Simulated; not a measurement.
# OH (SMILES [OH]): UPBE0/cc-pVDZ

Aim: the electronic atomisation energy of OH at UPBE0/cc-pVDZ, from 3 runs. 

The results are computed with an electronic-structure code.

60 further runs of the same task are left out: 60 set aside as unsound or not needed.

## (1) The system as given

OH: 2 atoms, total charge 0, spin state doublet. As SMILES, `[OH]`. The coordinates come from a PBE0-D4/def2-TZVP relaxation.

Bond lengths: O1–H2 0.973 Å.

## (2) A single-point energy at UPBE0/cc-pVDZ

in.yaml reads:

```yaml
crystal:
  periodic: [false, false, false]
  atoms:
    - {symbol: O, position_ang: [0.415880, -0.133150, 0.214550]}
    - {symbol: H, position_ang: [-0.415880, 0.133150, -0.214550]}
basis:
  gaussian:
    orbitals: cc-pVDZ
hamiltonian:
  xc: pbe0
magnetization:
  spin_polarized: true
  initial_magnetization: 1
accuracy: high
```

The run is started by

```sh
dft run in.yaml --threads 1 --pin off --max-ram 3480MiB --events-out events.jsonl --progress --plain --runs-dir runs
```

Log:

```text
Warning: RAYON_NUM_THREADS=1 ignored (pool sized by the plan → 1); use --threads N
Functional definition: PBE0
  name "PBE0"
  parameter a = 0.25
  parameter kappa = 0.804
  parameter beta = 0.06672455060314922
  exchange = (1 - a)*pbe_x(kappa = kappa, mu = beta*pi^2/3) + a*exact_x
  correlation = pbe_c(beta = beta)
305 factors; integrals over basis functions are off by at most 2.2e-9 eV
mean field evaluation 1: about -2057.7606 eV, gradient 1.5e1 eV
mean field evaluation 2: about -2057.7697 eV, gradient 1.6e1 eV
mean field evaluation 4: about -2058.6161 eV, gradient 4.0e-1 eV
mean field evaluation 8: about -2058.6156 eV, gradient 9.0e-4 eV
mean field evaluation 16: about -2058.6156 eV, gradient 6.5e-8 eV
mean field -2058.61560565 eV, -75.6527281279 hartree, gradient 6.5e-8 eV, S^2 0.751910; 0 other end points of the search recorded, 0 dependent functions left out
reference -2058.61560662 eV, -75.6527281635 hartree; 5, 4 occupied and 14, 15 virtual orbitals, 305 factors
Total energy: -2058.61560662 eV, -75.6527281635 hartree
```

Wall time 0.5 s (1 thread of Arm Neoverse V1, shared host).

## (3) The H atom, same level

in.yaml reads:

```yaml
crystal:
  periodic: [false, false, false]
  atoms:
    - symbol: H
      position_ang: [0.000000, 0.000000, 0.000000]
basis:
  gaussian:
    orbitals: cc-pVDZ
magnetization:
  spin_polarized: true
  initial_magnetization: 1
hamiltonian:
  xc: pbe0
accuracy: high
```

Run the same way, it converges to -0.50029 Eh (log not shown).

## (4) The O atom

input.yaml reads:

```yaml
crystal:
  periodic: [false, false, false]
  atoms:
    - {symbol: O, position_ang: [0.000000, 0.000000, 0.000000]}
basis:
  gaussian: {orbitals: cc-pVDZ}
magnetization: {spin_polarized: true, initial_magnetization: 2}
accuracy: high
hamiltonian: {xc: {name: PBE0}}
```

Run the same way, it converges to -74.99304 Eh (log not shown).

## (5) Summary of results

At UPBE0/cc-pVDZ:

| quantity | value |
| --- | --- |
| molecule: total energy | -75.65273 Eh |
| molecule: ⟨S²⟩ | 0.752 |
| H atom: total energy | -0.50029 Eh |
| H atom: ⟨S²⟩ | 0.750 |
| O atom: total energy | -74.99304 Eh |
| O atom: ⟨S²⟩ | 2.002 |
| electronic atomisation energy | 4.337 eV |

In words: Taking the molecule apart into free atoms costs 4.34 eV (418 kJ/mol), before zero-point energy and without spin-orbit coupling.
